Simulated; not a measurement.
# H₂ on a two-dimensional sheet of GaP of the honeycomb type: a line through a two-coordinate scan

Aim: follow the energy of H₂ on a two-dimensional sheet of GaP of the honeycomb type (8 atoms of substrate and one adsorbate in a 2 × 2 cell) along one coordinate, distance H9-H10, with the other held at height of the H2 axis above the plane of Ga1 = 1.09 Å.

Method: DFT PBE+D3(BJ), scalar-relativistic, plane waves, PAW.

21 further runs of the same task are left out: 1 that didn't finish, 20 set aside as unsound or not needed.

### Step 1. The structure to begin with

Symmetry: Cm, No. 8, monoclinic system. The conventional cell has a = 13.445 Å, b = 7.762 Å, c = 18.397 Å, α = 90.00°, β = 90.00°, γ = 90.00°. Ga (site symmetry 1) has 3 P at 2.28 Å and 1 H at 2.35 Å as nearest neighbours. Around Ga (site symmetry m) lie 3 P at 2.28 Å. Ga (site symmetry m) has 1 H at 2.16 Å and 3 P at 2.28 Å as nearest neighbours. P (site symmetry 1) has 3 Ga at 2.28 Å as nearest neighbours. P (site symmetry m) has 3 Ga at 2.28 Å as nearest neighbours. Around H (site symmetry m) lie 1 H at 0.75 Å.

Structure file:

```
Ga P H
1.0
     7.76242    0.00000    0.00000
    -3.88121    6.72245    0.00000
     0.00000    0.00000   18.39681
Ga P H
4 4 2
Direct
  0.16667 0.33333 0.23900
  0.16667 0.83333 0.23900
  0.66667 0.33333 0.23900
  0.66667 0.83333 0.23900
  0.33333 0.16667 0.21743
  0.33333 0.66667 0.21743
  0.83333 0.16667 0.21743
  0.83333 0.66667 0.21743
  0.47211 0.52789 0.29825
  0.52789 0.47211 0.29825
```

This is the geometry of the first run shown, built on a cell relaxed beforehand with the same method.

### Step 2. What is varied

Atoms count from 1 in the order of the input.

H2 lies flat over one site of a rigid substrate while its bond length and height are varied.

The axes are (1) distance H9-H10: 8 values from 0.650 to 2.650 Å; (2) height of the H2 axis above the plane of Ga1: 9 values from 0.45 to 3.60 Å.

Nothing else is relaxed. Points are written as (first, second).

### Step 3. Grid point (0.750 Å, 1.09 Å)

The cell repeats along c, and a dipole correction in the vacuum removes the field between the copies.

Contents of input.yaml:

```yaml
crystal:
  lattice:
    - [7.7624158695, 0.0, 0.0]
    - [-3.8812079347, 6.7224493377, 0.0]
    - [0.0, 0.0, 18.3968054313]
  atoms:
    - { symbol: Ga, position: [0.1666666667, 0.3333333333, 0.2389983113] }
    - { symbol: Ga, position: [0.1666666667, 0.8333333333, 0.2389983113] }
    - { symbol: Ga, position: [0.6666666667, 0.3333333333, 0.2389983113] }
    - { symbol: Ga, position: [0.6666666667, 0.8333333333, 0.2389983113] }
    - { symbol: P, position: [0.3333333333, 0.1666666667, 0.2174290539] }
    - { symbol: P, position: [0.3333333333, 0.6666666667, 0.2174290539] }
    - { symbol: P, position: [0.8333333333, 0.1666666667, 0.2174290539] }
    - { symbol: P, position: [0.8333333333, 0.6666666667, 0.2174290539] }
    - { symbol: H, position: [0.4721083804, 0.5278916196, 0.2982477285] }
    - { symbol: H, position: [0.5278916196, 0.4721083804, 0.2982477285] }
basis:
  ecutwfc: 420
kpoints:
  mp_grid: { grid: [6, 6, 1] }
hamiltonian:
  xc: pbe
  pseudopotentials: { kind: paw, paw: { folder: soft_1 } }
  dispersion: d3bj
scf:
  occupations: { method: gaussian, width: 0.05 }
output:
  forces: true
  eigenvalues: true
efield:
  axis: 3
  dipole_correction: true
  ramp_width: 0.04
```

The run is started by

```console
dft run input.yaml --threads 1 --pin off --max-ram 3072MiB --backend cpu --events-out ev --progress --plain --runs-dir out
```

The program printed, cut to the lines that bear on the results:

```text
Warning: RAYON_NUM_THREADS=1 ignored (pool sized by the plan → 1); use --threads N
[...]
Pseudopotentials: kind: paw
Pseudopotential: Ga, paw, valence charge 13, recommended cutoff 420 eV (normal), <dir>
Pseudopotential: P, paw, valence charge 5, recommended cutoff 420 eV (normal), <dir>
Pseudopotential: H, paw, valence charge 1, recommended cutoff 420 eV (normal), <dir>
Functional definition: PBE
[...]
Crystal: 10 atoms, lattice volume = 959.990 Å³
Basis set: ecut = 420 eV, 18751 PW (Γ), exchange–correlation on 108×108×250 points (8 copies of the dense FFT grid, shifted against one another)
Bands: 47, of which v1, the nominal top of the filled ones, is band 37 counted from 1 (36 counted from 0)
Symmetry: 2 space group operations
Space group: Cm (ITA 8), of the structure as read, at distance tolerance 9.9e-5 Å
k-points: 13 of 36 (time reversal used)
[...]
SCF iter   1: F=—  HF=-18189.145550 eV  |F-HF|=—  |Δ(HF+E_count)|=         —  Δρ=2.52e-2  dr2=8.15e0  ethr=3.10e-3  p=0.000 e·Å  D=2.30e-6 V/Å  ΔV_dip=-0.00 eV  dr2_dipole=1.13e-1  V_vac-E_F(+/−)=6.10/6.10 eV  ⟨swp⟩=12.9  Hψ=3467  notcnv=0  defer=2
[...]
SCF iter  10: F=-18186.717398 eV  HF=-18186.717398 eV  |F-HF|=2.64e-8  |Δ(HF+E_count)|=   4.21e-7  Δρ=1.74e-6  dr2=4.53e-8  ethr=1.35e-10  p=0.254 e·Å  D=4.79e-2 V/Å  ΔV_dip=-0.88 eV  dr2_dipole=1.30e-11  V_vac-E_F(+/−)=4.04/4.92 eV  ⟨swp⟩=19.1  Hψ=3913  notcnv=0
[...]
SCF converged after 10 iterations
Free energy (F): -18186.717398 eV
[...]
E sigma→0 (E₀):  -18186.717398 eV
Fermi energy:    -2.390914 eV
Dipole field:    D = 0.047921 V/Å  (p = 0.254233 e·Å, saw-weighted, corrected)
Work function:   Φ+ = 4.0428 eV   Φ− = 4.9244 eV
Levels:          The Fermi level and band energies are counted from a zero that moves with the ramp; work functions are not
[...]
--- Forces (eV/Å), atoms counted from 1 ---
  atom   1  Ga    -0.24063364    -0.23947222    -0.17528438
  atom   2  Ga    -0.08427545     0.04865645    -0.20985559
  atom   3  Ga     0.34371485    -0.19844386    -0.22374644
  atom   4  Ga     0.08707221     0.32813096    -0.17528438
  atom   5  P      0.00000679    -0.41906321    -0.18547772
  atom   6  P     -0.24921886     0.14388658    -0.14559821
  atom   7  P     -0.01707797     0.00985997    -0.03817992
  atom   8  P      0.36292278     0.20952572    -0.18547772
[...]
--- Band table (eV; the first three rows and the last of 13) ---
[...]
```

Wall time 67 s (1 thread of Arm Neoverse V2, shared host); peak memory 0.98 GiB.

From the log: gap on the mesh 1.84 eV; ionisation potential 4.96 eV (top face), 5.85 eV (bottom face); electron affinity 3.12 eV (top face), 4.00 eV (bottom face); dipole along +c 0.254 e·Å per cell.

### Step 4. Grid point (1.181 Å, 1.09 Å)

Edit input.yaml of step 3 so:

```diff
@@ -14,4 +14,4 @@
     - { symbol: P, position: [0.8333333333, 0.6666666667, 0.2174290539] }
-    - { symbol: H, position: [0.4721083804, 0.5278916196, 0.2982477285] }
-    - { symbol: H, position: [0.5278916196, 0.4721083804, 0.2982477285] }
+    - { symbol: H, position: [0.4560799963, 0.5439200037, 0.2982477285] }
+    - { symbol: H, position: [0.5439200037, 0.4560799963, 0.2982477285] }
 basis:
```

The run is started by

```console
dft run input.yaml --threads 1 --pin off --max-ram 3072MiB --backend cpu --events-out ev --progress --plain --runs-dir out
```

The program printed, cut to the lines that bear on the results:

```text
Warning: RAYON_NUM_THREADS=1 ignored (pool sized by the plan → 1); use --threads N
[...]
[... 5 set-up lines as earlier in the session ...]
[...]
Crystal: 10 atoms, lattice volume = 959.990 Å³
Basis set: ecut = 420 eV, 18751 PW (Γ), exchange–correlation on 108×108×250 points (8 copies of the dense FFT grid, shifted against one another)
Bands: 47, of which v1, the nominal top of the filled ones, is band 37 counted from 1 (36 counted from 0)
[... 2 set-up lines as earlier in the session ...]
k-points: 13 of 36 (time reversal used)
[...]
SCF converged after 11 iterations
Free energy (F): -18185.646260 eV
[...]
E sigma→0 (E₀):  -18185.646260 eV
Fermi energy:    -2.315702 eV
Dipole field:    D = 0.038622 V/Å  (p = 0.204896 e·Å, saw-weighted, corrected)
Work function:   Φ+ = 4.0645 eV   Φ− = 4.7750 eV
Levels:          The Fermi level and band energies are counted from a zero that moves with the ramp; work functions are not
[...]
--- Forces (eV/Å), atoms counted from 1 ---
  atom   1  Ga    -0.06025061    -0.31140714    -0.09110830
  atom   2  Ga    -0.28324457     0.16353133    -0.26718269
  atom   3  Ga     0.19306944    -0.11146870    -0.09852241
  atom   4  Ga     0.23956118     0.20788213    -0.09110830
  atom   5  P     -0.02645341    -0.59349271    -0.27916043
  atom   6  P     -0.10458559     0.06038252    -0.07458523
  atom   7  P     -0.04463893     0.02577230    -0.04055870
  atom   8  P      0.50075306     0.31965568    -0.27916043
[...]
--- Band table (eV; the first three rows and the last of 13) ---
[...]
```

It took 61 s on 1 thread of Arm Neoverse V2, shared host; peak memory 0.98 GiB.

Read from this run: gap on the mesh 1.52 eV; ionisation potential 4.83 eV (top face), 5.54 eV (bottom face); electron affinity 3.30 eV (top face), 4.01 eV (bottom face); dipole along +c 0.205 e·Å per cell.

### Step 5. The run at (1.495 Å, 1.09 Å)

Edit input.yaml of step 4 so:

```diff
@@ -14,4 +14,4 @@
     - { symbol: P, position: [0.8333333333, 0.6666666667, 0.2174290539] }
-    - { symbol: H, position: [0.4560799963, 0.5439200037, 0.2982477285] }
-    - { symbol: H, position: [0.5439200037, 0.4560799963, 0.2982477285] }
+    - { symbol: H, position: [0.4444027048, 0.5555972952, 0.2982477285] }
+    - { symbol: H, position: [0.5555972952, 0.4444027048, 0.2982477285] }
 basis:
```

The run is started by

```console
dft run input.yaml --threads 1 --pin off --max-ram 3072MiB --backend cpu --events-out ev --progress --plain --runs-dir out
```

The program printed, cut to the lines that bear on the results:

```text
[...]
SCF converged after 11 iterations
Free energy (F): -18184.806345 eV
[...]
E sigma→0 (E₀):  -18184.806345 eV
Fermi energy:    -2.238748 eV
Dipole field:    D = 0.031333 V/Å  (p = 0.166231 e·Å, saw-weighted, corrected)
Work function:   Φ+ = 4.0616 eV   Φ− = 4.6380 eV
Levels:          The Fermi level and band energies are counted from a zero that moves with the ramp; work functions are not
[...]
--- Forces (eV/Å), atoms counted from 1 ---
  atom   1  Ga     0.07782937    -0.42941367    -0.03576528
  atom   2  Ga    -0.50550295     0.29185226    -0.32395513
  atom   3  Ga    -0.10277831     0.05933908     0.19220531
  atom   4  Ga     0.41079783     0.14730462    -0.03576528
  atom   5  P     -0.08263620    -0.77874944    -0.39148271
  atom   6  P      0.04689181    -0.02707300     0.04899503
  atom   7  P     -0.07697087     0.04443915    -0.04910552
  atom   8  P      0.63309870     0.46093977    -0.39148271
[...]
--- Band table (eV; the first three rows and the last of 13) ---
[...]
```

Wall time 61 s (1 thread of Arm Neoverse V2, shared host); peak memory 0.99 GiB.

This gives gap on the mesh 0.74 eV; ionisation potential 4.43 eV (top face), 5.01 eV (bottom face); electron affinity 3.69 eV (top face), 4.27 eV (bottom face); dipole along +c 0.166 e·Å per cell.

### Step 6. Grid point (1.849 Å, 1.09 Å)

Edit input.yaml of step 5 so:

```diff
@@ -14,4 +14,4 @@
     - { symbol: P, position: [0.8333333333, 0.6666666667, 0.2174290539] }
-    - { symbol: H, position: [0.4444027048, 0.5555972952, 0.2982477285] }
-    - { symbol: H, position: [0.5555972952, 0.4444027048, 0.2982477285] }
+    - { symbol: H, position: [0.4312378604, 0.5687621396, 0.2982477285] }
+    - { symbol: H, position: [0.5687621396, 0.4312378604, 0.2982477285] }
 basis:
```

The run is started by

```console
dft run input.yaml --threads 1 --pin off --max-ram 3072MiB --backend cpu --events-out ev --progress --plain --runs-dir out
```

The program printed, cut to the lines that bear on the results:

```text
[...]
SCF converged after 11 iterations
Free energy (F): -18184.344457 eV
[...]
E sigma→0 (E₀):  -18184.344451 eV
Entropy (-TS):   -0.000012 eV (-0.001 meV/atom)
Fermi energy:    -2.146848 eV
Dipole field:    D = 0.025975 V/Å  (p = 0.137802 e·Å, saw-weighted, corrected)
Work function:   Φ+ = 4.0228 eV   Φ− = 4.5006 eV
Levels:          The Fermi level and band energies are counted from a zero that moves with the ramp; work functions are not
[...]
--- Forces (eV/Å), atoms counted from 1 ---
  atom   1  Ga     0.15564400    -0.67509794    -0.02570397
  atom   2  Ga    -0.75793639     0.43759478    -0.35052354
  atom   3  Ga    -0.25016194     0.14443106     0.50354157
  atom   4  Ga     0.66247396     0.20275731    -0.02570397
  atom   5  P     -0.18979538    -0.97629072    -0.55741446
  atom   6  P      0.20715946    -0.11960357     0.29285109
  atom   7  P     -0.12643072     0.07299481    -0.08400445
  atom   8  P      0.75059487     0.65251298    -0.55741446
[...]
--- Band table (eV; the first three rows and the last of 13) ---
[...]
```

It took 52 s on 1 thread of Arm Neoverse V2, shared host; peak memory 0.96 GiB.

From the log: gap on the mesh 0.23 eV (a mesh can miss band crossings, so it may be none); dipole along +c 0.138 e·Å per cell.

### Step 7. Point (2.235 Å, 1.09 Å)

Edit input.yaml of step 6 so:

```diff
@@ -14,4 +14,4 @@
     - { symbol: P, position: [0.8333333333, 0.6666666667, 0.2174290539] }
-    - { symbol: H, position: [0.4312378604, 0.5687621396, 0.2982477285] }
-    - { symbol: H, position: [0.5687621396, 0.4312378604, 0.2982477285] }
+    - { symbol: H, position: [0.4168829735, 0.5831170265, 0.2982477285] }
+    - { symbol: H, position: [0.5831170265, 0.4168829735, 0.2982477285] }
 basis:
```

The run is started by

```console
dft run input.yaml --threads 1 --pin off --max-ram 3072MiB --backend cpu --events-out ev --progress --plain --runs-dir out
```

The program printed, cut to the lines that bear on the results:

```text
Warning: RAYON_NUM_THREADS=1 ignored (pool sized by the plan → 1); use --threads N
[...]
[... 5 set-up lines as earlier in the session ...]
[...]
Crystal: 10 atoms, lattice volume = 959.990 Å³
Basis set: ecut = 420 eV, 18751 PW (Γ), exchange–correlation on 108×108×250 points (8 copies of the dense FFT grid, shifted against one another)
Bands: 47, of which v1, the nominal top of the filled ones, is band 37 counted from 1 (36 counted from 0)
[... 2 set-up lines as earlier in the session ...]
k-points: 13 of 36 (time reversal used)
[...]
SCF converged after 12 iterations
Free energy (F): -18184.270249 eV
[...]
E sigma→0 (E₀):  -18184.269193 eV
Entropy (-TS):   -0.002111 eV (-0.211 meV/atom)
Fermi energy:    -1.989876 eV
Dipole field:    D = 0.024489 V/Å  (p = 0.129920 e·Å, saw-weighted, corrected)
Work function:   Φ+ = 3.8747 eV   Φ− = 4.3252 eV
Levels:          The Fermi level and band energies are counted from a zero that moves with the ramp; work functions are not
[...]
--- Forces (eV/Å), atoms counted from 1 ---
  atom   1  Ga     0.15033537    -1.05102002    -0.07044110
  atom   2  Ga    -0.97855309     0.56496789    -0.24490401
  atom   3  Ga     0.16894196    -0.09753869     0.36716758
  atom   4  Ga     0.98537772     0.39531576    -0.07044110
  atom   5  P     -0.37977990    -1.01840721    -0.75293266
  atom   6  P      0.44756399    -0.25840119     0.72451926
  atom   7  P     -0.15765538     0.09102237    -0.11264231
  atom   8  P      0.69207656     0.83810264    -0.75293266
[...]
--- Band table (eV; the first three rows and the last of 13) ---
[...]
```

It took 52 s on 1 thread of Arm Neoverse V2, shared host; peak memory 0.96 GiB.

Read from this run: work function 3.87 eV (top face), 4.33 eV (bottom face); gap on the mesh 0.07 eV, too small against the smearing to count; dipole along +c 0.130 e·Å per cell.

### Step 8. The run at (2.650 Å, 1.09 Å)

Edit input.yaml of step 7 so:

```diff
@@ -14,4 +14,4 @@
     - { symbol: P, position: [0.8333333333, 0.6666666667, 0.2174290539] }
-    - { symbol: H, position: [0.4168829735, 0.5831170265, 0.2982477285] }
-    - { symbol: H, position: [0.5831170265, 0.4168829735, 0.2982477285] }
+    - { symbol: H, position: [0.4014496106, 0.5985503894, 0.2982477285] }
+    - { symbol: H, position: [0.5985503894, 0.4014496106, 0.2982477285] }
 basis:
```

The run is started by

```console
dft run input.yaml --threads 1 --pin off --max-ram 3072MiB --backend cpu --events-out ev --progress --plain --runs-dir out
```

The program printed, cut to the lines that bear on the results:

```text
Warning: RAYON_NUM_THREADS=1 ignored (pool sized by the plan → 1); use --threads N
[...]
[... 5 set-up lines as earlier in the session ...]
[...]
Crystal: 10 atoms, lattice volume = 959.990 Å³
Basis set: ecut = 420 eV, 18751 PW (Γ), exchange–correlation on 108×108×250 points (8 copies of the dense FFT grid, shifted against one another)
Bands: 47, of which v1, the nominal top of the filled ones, is band 37 counted from 1 (36 counted from 0)
[... 2 set-up lines as earlier in the session ...]
k-points: 13 of 36 (time reversal used)
[...]
SCF converged after 11 iterations
Free energy (F): -18184.342288 eV
[...]
E sigma→0 (E₀):  -18184.341569 eV
Entropy (-TS):   -0.001439 eV (-0.144 meV/atom)
Fermi energy:    -1.990268 eV
Dipole field:    D = 0.025724 V/Å  (p = 0.136472 e·Å, saw-weighted, corrected)
Work function:   Φ+ = 3.8530 eV   Φ− = 4.3262 eV
Levels:          The Fermi level and band energies are counted from a zero that moves with the ramp; work functions are not
[...]
--- Forces (eV/Å), atoms counted from 1 ---
  atom   1  Ga     0.09970660    -1.48683455    -0.18676014
  atom   2  Ga    -1.26724836     0.73164618    -0.08555871
  atom   3  Ga     1.28932839    -0.74439410    -0.92951850
  atom   4  Ga     1.33748979     0.65706882    -0.18676014
  atom   5  P     -0.60467508    -0.96792520    -0.91975998
  atom   6  P      0.71218143    -0.41117814     1.19860679
  atom   7  P     -0.10331220     0.05964733    -0.15715195
  atom   8  P      0.53591027     1.00762658    -0.91975998
[...]
--- Band table (eV; the first three rows and the last of 13) ---
[...]
```

Run time: 49 s. Hardware: 1 thread of Arm Neoverse V2, shared host; peak memory 0.97 GiB.

This gives work function 3.85 eV (top face), 4.33 eV (bottom face); gap on the mesh 0.07 eV, too small against the smearing to count; dipole along +c 0.136 e·Å per cell.

### Step 9. What came out

```
distance H9-H10 (Å)  step  energy (eV)  slope (eV per Å)  band gap on the k-mesh (eV)  dipole moment (e·Å)
              0.650     –         0.23              −4.8                         1.83                0.262
              0.750     3         0.00              −0.3                         1.84                0.254
              0.919     –         0.24               2.5                         1.85                0.238
              1.181     4         1.07               3.2                         1.52                0.205
              1.495     5         1.91               2.0                         0.74                0.166
              1.849     6         2.37               0.7                         0.23                0.138
              2.235     7         2.45              −0.2                         0.07                0.130
              2.650     8         2.38               0.0                         0.07                0.137
```

Energies count from the lowest point of the line. Rows without a step come from runs not printed here or follow by symmetry. Slopes come from the forces (and the stress, where the cell changes), not from differences of energies.

In words: The lowest point of the line is at 0.750 Å. A fit to energies and slopes at the lowest point and its two neighbours puts the minimum at 0.7589 Å, with a curvature of about 29 eV per Å². The highest point computed, at 2.235 Å, lies 2.45 eV above the lowest. This is one cut through a surface in two coordinates; the map's lowest point lies off it. The gap on the mesh closes on part of the grid. The runs have no spin polarisation; an open-shell atom or a torn bond's fragment regains its moment more than about 2.3 Å from its partners, so points where that holds lie too high, by up to some tenths of an eV; an intact closed-shell molecule is not affected.
